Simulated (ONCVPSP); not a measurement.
**Pseudopotential generation for Te: ONCV, PBE**

Aim: build the potential from the settings below, then test how well it stands in for the atom: other configurations, scattering, ghost states and the plane-wave cutoff that it needs.

Program: ONCVPSP 4.0.1. Reference atom: PBE, scalar-relativistic, spherical and spin-unpolarised. All values are calculated.

## (1) Starting point

Typed settings, in words:

```
element                 : tellurium (Te, Z = 52)
type                    : optimised norm-conserving Vanderbilt (ONCV)
frozen core             : [Ar] 3d10 4s2
valence charge          : 22
reference configuration : 4p6 4d10 5s2 5p4
partial waves           : 5s: rc 1.95 bohr, ncon 4, nbas 8, qcut 3 1/bohr, 2 projectors, debl 2.4 Ha; 4p+5p: rc 1.45 bohr, ncon 5, nbas 7, qcut 9.7 1/bohr, 3 projectors, debl 3.7 Ha; 4d: rc 1.30 bohr, ncon 3, nbas 8, qcut 11.9 1/bohr, local
local potential         : the d channel
core correction         : Teter function, fcfact 5.5, rcfact 1.3
```

An earlier all-electron run gives the scale for the radii.

All-electron outer shells of the reference configuration (PBE, scalar-relativistic, ld1.x):

| shell | level (eV) | outermost node (bohr) | outermost maximum (bohr) |
| --- | --- | --- | --- |
| 3d | -560.05 | – | 0.24 |
| 4s | -164.39 | 0.38 | 0.70 |
| 4p | -114.41 | 0.38 | 0.74 |
| 4d | -41.65 | 0.36 | 0.81 |
| 5s | -15.11 | 0.91 | 1.80 |
| 5p | -5.95 | 1.00 | 2.17 |

## (2) The generation run

Te.dat

```
# ATOM AND REFERENCE CONFIGURATION
# atsym  z   nc   nv     iexc    psfile
  Te 52.00    7    4        4      upf
#
#   n    l    f
    1    0    2.00
    2    0    2.00
    2    1    6.00
    3    0    2.00
    3    1    6.00
    3    2   10.00
    4    0    2.00
    4    1    6.00
    4    2   10.00
    5    0    2.00
    5    1    4.00
#
# PSEUDOPOTENTIAL AND OPTIMIZATION
# lmax
    2
#
#   l,   rc,      ep,       ncon, nbas, qcut
    0    1.95    0.00    4    8    3.00
    1    1.45    0.00    5    7    9.70
    2    1.30    0.00    3    8   11.90
#
# LOCAL POTENTIAL
# lloc, lpopt,  rc(5),   dvloc0
    2    5    1.30    0.00
#
# VANDERBILT-KLEINMAN-BYLANDER PROJECTORs
# l, nproj, debl
    0    2    2.40
    1    3    3.70
    2    0    3.80
#
# MODEL CORE CHARGE
# icmod, fcfact, rcfact
    3    5.50    1.30
#
# LOG DERIVATIVE ANALYSIS
# epsh1, epsh2, depsh
   -6.00    5.00    0.04
#
# OUTPUT GRID
# rlmax, drl
    6.00    0.01
#
# TEST CONFIGURATIONS
# ncnf
    4
# nvcnf
#   n    l    f
    4
    4    1    6.00
    4    2   10.00
    5    0    2.00
    5    1    3.00
#
    4
    4    1    6.00
    4    2   10.00
    5    0    2.00
    5    1    2.00
#
    4
    4    1    6.00
    4    2   10.00
    5    0    2.00
    5    1    1.00
#
    4
    4    1    6.00
    4    2    9.00
    5    0    2.00
    5    1    4.00
#
```

On the command line:

```bash
$ oncvpsp.x < Te.dat > Te.out
```

What the program wrote to Te.out (without the consistency checks and plot data):

```text
ONCVPSP  (Optimized Norm-Conservinng Vanderbilt PSeudopotential)
scalar-relativistic version 4.0.1

#   n    l    f        energy (Ha)
    1    0    2.00    -1.1623554E+03
    2    0    2.00    -1.7824669E+02
    2    1    6.00    -1.6000618E+02
    3    0    2.00    -3.5471808E+01
    3    1    6.00    -2.9543182E+01
    3    2   10.00    -2.0581524E+01
    4    0    2.00    -6.0411404E+00
    4    1    6.00    -4.2044566E+00
    4    2   10.00    -1.5307180E+00
    5    0    2.00    -5.5523108E-01
    5    1    4.00    -2.1877984E-01

Reference configufation results
  iterations    25
  all-electron total energy (Ha)   -6.79448158D+03

Begin loop to  construct optimized pseudo wave functions
and semi-local pseudopoentials for all angular momenta

   Wellstate for l =  0  n =  7
     eigenvalue =   1.8448
     asymptotic potential =   2.3448
     half-point radius =  4.0706

Calculating optimized projector #   1

 for l=   0

    Fraction of norm inside rc  0.470807
    Optimizing pswf for qcut=   3.00 a_B^-1,  ecut=   4.51 Ha
    Residual kinetic energy error=  1.34D-02 Ha

    Energy error per electron        Cutoff
         Ha          eV             Ha
         0.01000     0.27211        5.07
         0.00100     0.02721       34.32
         0.00010     0.00272       45.35
         0.00001     0.00027       56.65

Calculating optimized projector #   2

 for l=   0

    Fraction of norm inside rc  0.101421
    Optimizing pswf for qcut=   3.00 a_B^-1,  ecut=   4.51 Ha
    Residual kinetic energy error=  7.67D-02 Ha

    Energy error per electron        Cutoff
         Ha          eV             Ha
         0.01000     0.27211        7.25
         0.00100     0.02721       23.22
         0.00010     0.00272       44.47
         0.00001     0.00027       51.52

   Wellstate for l =  1  n =  7
     eigenvalue =   3.4812
     asymptotic potential =   3.9812
     half-point radius =  3.2208

Calculating optimized projector #   1

 for l=   1

    Fraction of norm inside rc  0.970847
    Optimizing pswf for qcut=   9.69 a_B^-1,  ecut=  46.96 Ha
    Residual kinetic energy error=  1.89D-05 Ha

    Energy error per electron        Cutoff
         Ha          eV             Ha
         0.01000     0.27211       21.20
         0.00100     0.02721       25.86
         0.00010     0.00272       38.21
         0.00001     0.00027       61.15

Calculating optimized projector #   2

 for l=   1

    Fraction of norm inside rc  0.074109
    Optimizing pswf for qcut=   9.69 a_B^-1,  ecut=  46.96 Ha
    Residual kinetic energy error=  1.66D-05 Ha

    Energy error per electron        Cutoff
         Ha          eV             Ha
         0.01000     0.27211       17.29
         0.00100     0.02721       22.50
         0.00010     0.00272       36.43
         0.00001     0.00027       50.21

Calculating optimized projector #   3

 for l=   1

    Fraction of norm inside rc  0.087582
    Optimizing pswf for qcut=   9.69 a_B^-1,  ecut=  46.96 Ha
    Residual kinetic energy error=  9.93D-05 Ha

    Energy error per electron        Cutoff
         Ha          eV             Ha
         0.01000     0.27211       19.65
         0.00100     0.02721       26.01
         0.00010     0.00272       46.98
         0.00001     0.00027       80.83

Calculating optimized projector #   1

 for l=   2

    Fraction of norm inside rc  0.820412
    Optimizing pswf for qcut=  11.89 a_B^-1,  ecut=  70.67 Ha
    Residual kinetic energy error=  1.82D-07 Ha

    Energy error per electron        Cutoff
         Ha          eV             Ha
         0.01000     0.27211       39.22
         0.00100     0.02721       48.38
         0.00010     0.00272       55.84
         0.00001     0.00027       62.03

Construct Vanderbilt / Kleinmman-Bylander projectors

B matrix Hermiticity error, ll=   0
   1   2   -1.8981E-04

  Orthonormal projector coefficients  1.3320E+01  1.7668E+00

B matrix Hermiticity error, ll=   1
   1   2    6.3486E-04
   1   3    1.1860E-03
   2   3   -2.1956E-04

  Orthonormal projector coefficients  9.7862E+00  2.2716E+00 -1.2133E+00

Model core correction analysis
  based on d2Exc/dn_idn_j

d2excae - all-electron derivatives

   -3.187116D-02   -2.640960D-02   -3.424943D-03   -1.752633D-03
   -2.640968D-02   -2.490456D-02   -6.359856D-03   -3.047846D-03
   -3.424830D-03   -6.359593D-03   -2.459496D-02   -1.975620D-02
   -1.752616D-03   -3.047756D-03   -1.975592D-02   -2.089406D-02

d2excps - pseudofunction derivatives with no core correction

   -3.882348D-02   -3.090533D-02   -3.603143D-03   -2.319446D-03
   -3.090552D-02   -2.868334D-02   -7.021122D-03   -3.316643D-03
   -3.603039D-03   -7.020863D-03   -2.432249D-02   -1.961761D-02
   -2.319469D-03   -3.316557D-03   -1.961736D-02   -2.095873D-02

rms 2nd derivative error    2.560274E-03

rmatch, rhocmatch    0.5268   47.0881

Teter function model core charge with specified parameters

d2excps - pseudofunction derivatives with core correction

   -3.272725D-02   -2.825446D-02   -3.490185D-03   -1.766380D-03
   -2.825450D-02   -2.741626D-02   -6.991098D-03   -3.070052D-03
   -3.490077D-03   -6.990842D-03   -2.432218D-02   -1.960452D-02
   -1.766362D-03   -3.069962D-03   -1.960427D-02   -2.091079D-02

rms 2nd derivative error    9.609850E-04

Pseudoatom total energy -214.682918

Diagnostic tests using Vanderbilt-Kleinman-Bylander pseudopotentials
  1 or more projectors used as specified by nproj input data

   l    rcore       rmatch      e in        delta e   norm test  slope test

   0   1.9527258   2.0120148  -0.5552311  -0.0000031   1.0000546   1.0000720
   0   1.9527258   2.0120148   1.8447689   0.0000049   1.0002898   1.0002898

   1   1.4565997   1.5008252  -4.2044566   0.0000027   1.0003038   1.0002906
   1   1.4565997   1.5008252  -0.2187798   0.0000115   1.0000637   1.0000460
   1   1.4565997   1.5008252   3.4812202   0.0000856   1.0003990   1.0003990

   2   1.3001055   1.3395795  -1.5307180  -0.0000172   0.9999905   1.0000169

 Testing for bound ghosts
   n   l    E NL Schr. Eq   E Basis Diag.   E Cutoff

       0                       -4.580566     68.48  WARNING - GHOST(-)
   1   0       -0.555234       -0.554229     68.48

   2   1       -4.204454       -4.204453    143.92
   3   1       -0.218768       -0.156533    143.92

 Testing for highly-localized positive-energy ghosts
       l    <radius>/rc     E Basis Diag.   E Cutoff

Test configuration 0

   n   l     f        eae           eps        diff
   1   0  2.0000-1162.35542702
   2   0  2.0000 -178.24669001
   2   1  6.0000 -160.00617970
   3   0  2.0000  -35.47180848
   3   1  6.0000  -29.54318162
   3   2 10.0000  -20.58152409
   4   0  2.0000   -6.04114043
   4   1  6.0000   -4.20445660   -4.20445391    2.69D-06
   4   2 10.0000   -1.53071796   -1.53073521   -1.72D-05
   5   0  2.0000   -0.55523108   -0.55523417   -3.09D-06
   5   1  4.0000   -0.21877984   -0.21876836    1.15D-05

    Total energies and differences
      AE_ref= -6.79448158D+03  AE_tst= -6.79448158D+03  dif=  0.00D+00
      PS_ref= -2.14682918D+02  PS_tst= -2.14682918D+02  dif= -2.56D-13
      PSP excitation error=  2.56D-13

Test configuration 1

   n   l     f        eae           eps        diff
   1   0  2.0000-1162.69189848
   2   0  2.0000 -178.58157394
   2   1  6.0000 -160.34125294
   3   0  2.0000  -35.80595409
   3   1  6.0000  -29.87734254
   3   2 10.0000  -20.91568308
   4   0  2.0000   -6.37386034
   4   1  6.0000   -4.53702394   -4.53764055   -6.17D-04
   4   2 10.0000   -1.86233163   -1.86258782   -2.56D-04
   5   0  2.0000   -0.86152193   -0.86142393    9.80D-05
   5   1  3.0000   -0.50283714   -0.50284408   -6.94D-06

    Total energies and differences
      AE_ref= -6.79448158D+03  AE_tst= -6.79412405D+03  dif=  3.58D-01
      PS_ref= -2.14682918D+02  PS_tst= -2.14325298D+02  dif=  3.58D-01
      PSP excitation error= -8.88D-05

Test configuration 2

   n   l     f        eae           eps        diff
   1   0  2.0000-1163.08063762
   2   0  2.0000 -178.96723614
   2   1  6.0000 -160.72726474
   3   0  2.0000  -36.19016583
   3   1  6.0000  -30.26158127
   3   2 10.0000  -21.29992836
   4   0  2.0000   -6.75512185
   4   1  6.0000   -4.91791573   -4.91939676   -1.48D-03
   4   2 10.0000   -2.24124864   -2.24180794   -5.59D-04
   5   0  2.0000   -1.20225398   -1.20199928    2.55D-04
   5   1  2.0000   -0.81967105   -0.81971233   -4.13D-05

    Total energies and differences
      AE_ref= -6.79448158D+03  AE_tst= -6.79346532D+03  dif=  1.02D+00
      PS_ref= -2.14682918D+02  PS_tst= -2.13666369D+02  dif=  1.02D+00
      PSP excitation error= -2.85D-04

Test configuration 3

   n   l     f        eae           eps        diff
   1   0  2.0000-1163.51337061
   2   0  2.0000 -179.39520717
   2   1  6.0000 -161.15576470
   3   0  2.0000  -36.61586663
   3   1  6.0000  -30.68732196
   3   2 10.0000  -21.72568818
   4   0  2.0000   -7.17609758
   4   1  6.0000   -5.33824560   -5.34079254   -2.55D-03
   4   2 10.0000   -2.65840698   -2.65929533   -8.88D-04
   5   0  2.0000   -1.56894548   -1.56844139    5.04D-04
   5   1  1.0000   -1.16154976   -1.16160476   -5.50D-05

    Total energies and differences
      AE_ref= -6.79448158D+03  AE_tst= -6.79247682D+03  dif=  2.00D+00
      PS_ref= -2.14682918D+02  PS_tst= -2.12677560D+02  dif=  2.01D+00
      PSP excitation error= -5.99D-04

Test configuration 4

   n   l     f        eae           eps        diff
   1   0  2.0000-1163.02652479
   2   0  2.0000 -178.93553266
   2   1  6.0000 -160.69427585
   3   0  2.0000  -36.14303551
   3   1  6.0000  -30.21447507
   3   2 10.0000  -21.25617804
   4   0  2.0000   -6.65760785
   4   1  6.0000   -4.80850360   -4.81028128   -1.78D-03
   4   2  9.0000   -2.10328127   -2.10285748    4.24D-04
   5   0  2.0000   -0.94242609   -0.93991456    2.51D-03
   5   1  4.0000   -0.55669288   -0.55689391   -2.01D-04

    Total energies and differences
      AE_ref= -6.79448158D+03  AE_tst= -6.79267154D+03  dif=  1.81D+00
      PS_ref= -2.14682918D+02  PS_tst= -2.12872461D+02  dif=  1.81D+00
      PSP excitation error= -4.22D-04
```

Wall time 4.7 s (1 thread of Intel Xeon Platinum 8375C at 2.90GHz, shared host).

Partial waves on a coarse radial grid (AE all-electron, PS pseudo):

| r (bohr) | 4p AE | 4p PS |
| --- | --- | --- |
| 0.098 | 0.2618 | 0.0571 |
| 0.195 | -0.6136 | 0.2142 |
| 0.292 | -0.5712 | 0.4404 |
| 0.390 | 0.0418 | 0.6948 |
| 0.488 | 0.6642 | 0.9289 |
| 0.585 | 1.0703 | 1.1028 |
| 0.682 | 1.2518 | 1.1964 |
| 0.780 | 1.2642 | 1.2042 |
| 0.878 | 1.1734 | 1.1369 |
| 0.975 | 1.0340 | 1.0188 |
| 1.072 | 0.8795 | 0.8753 |
| 1.170 | 0.7282 | 0.7275 |
| 1.268 | 0.5918 | 0.5917 |
| 1.365 | 0.4755 | 0.4754 |
| 1.463 | 0.3772 | 0.3771 |
| 1.560 | 0.2976 | 0.2975 |
| 1.658 | 0.2327 | 0.2327 |
| 1.755 | 0.1815 | 0.1814 |
| 1.852 | 0.1410 | 0.1409 |
| 1.950 | 0.1088 | 0.1088 |
| 2.047 | 0.0840 | 0.0840 |
| 2.145 | 0.0645 | 0.0645 |
| 2.242 | 0.0496 | 0.0496 |
| 2.340 | 0.0379 | 0.0379 |
| 2.438 | 0.0290 | 0.0289 |
| 2.535 | 0.0221 | 0.0221 |

Densities times 4π (e/bohr³); a dash where the program caps the true core:

| r (bohr) | pseudo valence | true core | model core |
| --- | --- | --- | --- |
| 0.098 | 2.414 | – | 242.7 |
| 0.292 | 20.65 | – | 144.3 |
| 0.488 | 43.37 | 74.37 | 47.47 |
| 0.682 | 43.3 | 12 | 7.454 |
| 0.878 | 26.35 | 3.686 | 0.2992 |
| 1.072 | 12.38 | 1.093 | 0.002608 |
| 1.268 | 5.566 | 0.2878 | 0.001303 |
| 1.463 | 2.856 | 0.07167 | 0.0002159 |
| 1.658 | 1.742 | 0.01729 | 2.226e-05 |
| 1.852 | 1.191 | 0.004124 | 2.586e-05 |
| 2.047 | 0.8563 | 0.0009705 | 3.558e-08 |
| 2.242 | 0.6275 | 0.0002276 | 0 |
| 2.438 | 0.4603 | 5.294e-05 | 0 |

## (3) Transferability, from the output's test configurations

The tests as a table, with energies relative to 4p6 4d10 5s2 5p4.

| valence configuration | charge | ΔE all-electron (eV) | error AE − PS (meV) |
| --- | --- | --- | --- |
| 4p6 4d10 5s2 5p3 | +1 | 9.729 | -2.4 |
| 4p6 4d10 5s2 5p2 | +2 | 27.654 | -7.8 |
| 4p6 4d10 5s2 5p1 | +3 | 54.552 | -16 |
| 4p6 4d9 5s2 5p4 | +1 | 49.254 | -11 |

## (4) Scattering by logarithmic derivatives

Taken from the files of the generation run. The phase is arctan(r·R′/R) of the radial function R, unwrapped, with energies in Ha. A pole is an energy at which the radial function vanishes at the test radius. The pseudo phase is shifted by a multiple of π to meet the all-electron one at the reference energy. Levels narrower than the energy grid can be missing from the poles. The last column is the largest difference on the grid between −0.5 and +0.5 Ha.

| channel | radius (bohr) | reference (Ha) | poles AE | poles PS | window around the reference with phases within 0.05 rad (Ha) | largest difference near zero (rad) |
| --- | --- | --- | --- | --- | --- | --- |
| s | 1.98 | -0.56 | 1.32 | -4.56, 1.31 | -4.5 to 3.9 | 0.000 |
| p | 1.47 | -0.22 | -3.85 | -3.85 | the whole range | 0.000 |
| d | 1.32 | -1.53 | -0.21 | -0.20 | below 3.9 | 0.003 |

Phases (rad) along the scan:

| E (Ha) | d AE | d PS | s AE | s PS |
| --- | --- | --- | --- | --- |
| -5.96 | 1.219 | 1.220 | 1.426 | 4.517 |
| -5.40 | 1.179 | 1.180 | 1.369 | 4.501 |
| -4.84 | 1.122 | 1.124 | 1.347 | 4.476 |
| -4.28 | 1.036 | 1.039 | 1.321 | 1.325 |
| -3.72 | 0.888 | 0.892 | 1.287 | 1.287 |
| -3.16 | 0.587 | 0.593 | 1.237 | 1.236 |
| -2.60 | -0.074 | -0.069 | 1.156 | 1.155 |
| -2.04 | -0.854 | -0.853 | 1.000 | 0.999 |
| -1.48 | -1.247 | -1.247 | 0.599 | 0.597 |
| -0.92 | -1.436 | -1.435 | -0.434 | -0.434 |
| -0.36 | -1.548 | -1.546 | -1.133 | -1.133 |
| 0.20 | -1.627 | -1.625 | -1.377 | -1.377 |
| 0.76 | -1.694 | -1.690 | -1.495 | -1.495 |
| 1.32 | -1.757 | -1.752 | -1.571 | -1.571 |
| 1.88 | -1.826 | -1.818 | -1.633 | -1.633 |
| 2.44 | -1.909 | -1.898 | -1.697 | -1.697 |
| 3.00 | -2.023 | -2.005 | -1.778 | -1.780 |
| 3.56 | -2.199 | -2.166 | -1.916 | -1.930 |
| 4.12 | -2.499 | -2.439 | -2.262 | -2.377 |
| 4.68 | -3.007 | -2.911 | -3.376 | -3.797 |

## (5) Plane-wave cutoff and ghosts

From the same output: the cutoffs (Ha) at which the residual kinetic energy of the hardest occupied pseudo-wave falls to 1 and 0.1 mHa per electron are 48 Ha and 56 Ha.

The program's own ghost test: GHOST(-) flagged for s at -124.6 eV; no localised positive-energy state flagged.

Cutoff (Ha) at which the first wave of each channel reaches a given error (Ha per electron):

| error | s | p | d |
| --- | --- | --- | --- |
| 1.0e-02 | 5.1 | 21.2 | 39.2 |
| 3.2e-03 | 12.0 | 23.5 | 44.1 |
| 1.0e-03 | 34.3 | 25.9 | 48.4 |
| 3.2e-04 | 41.3 | 28.0 | 52.4 |
| 1.0e-04 | 45.3 | 38.2 | 55.8 |
| 3.2e-05 | 48.5 | 44.3 | 59.1 |
| 1.0e-05 | 56.6 | 61.1 | 62.0 |

## (6) Summary of results

| quantity | value |
| --- | --- |
| cutoffs for 1 and 0.1 mHa per electron, occupied waves | 48 Ha and 56 Ha |
| bound ghosts | s at -124.64 eV |
| GHOST(+) flags | none at low energy |
| largest test error (AE − PS) | -16 meV, for 4p6 4d10 5s2 5p1 |
| largest phase difference near zero energy, channels read | 0.003 rad |
| rms error of d²Exc/dn², without and with the model core | 2.56 and 0.96 mHa |

What this shows: It has a bound ghost (s), a state that the atom doesn't have, and that rules the file out. By total energies transferability is good: the largest error is 16 meV on 54.6 eV, for 4p6 4d10 5s2 5p1. Atomic tests can pass in spite of a ghost, since they solve only for the levels asked. It counts as hard, with 48 Ha needed at the looser tolerance. At the looser tolerance the 4d wave is the slowest; 5s needs 34 Ha. Near zero energy the phases of the channels with partial waves agree within 0.003 rad. The pseudo curves have a pole with no partner nearby in the atom's: s at -4.56 Ha.
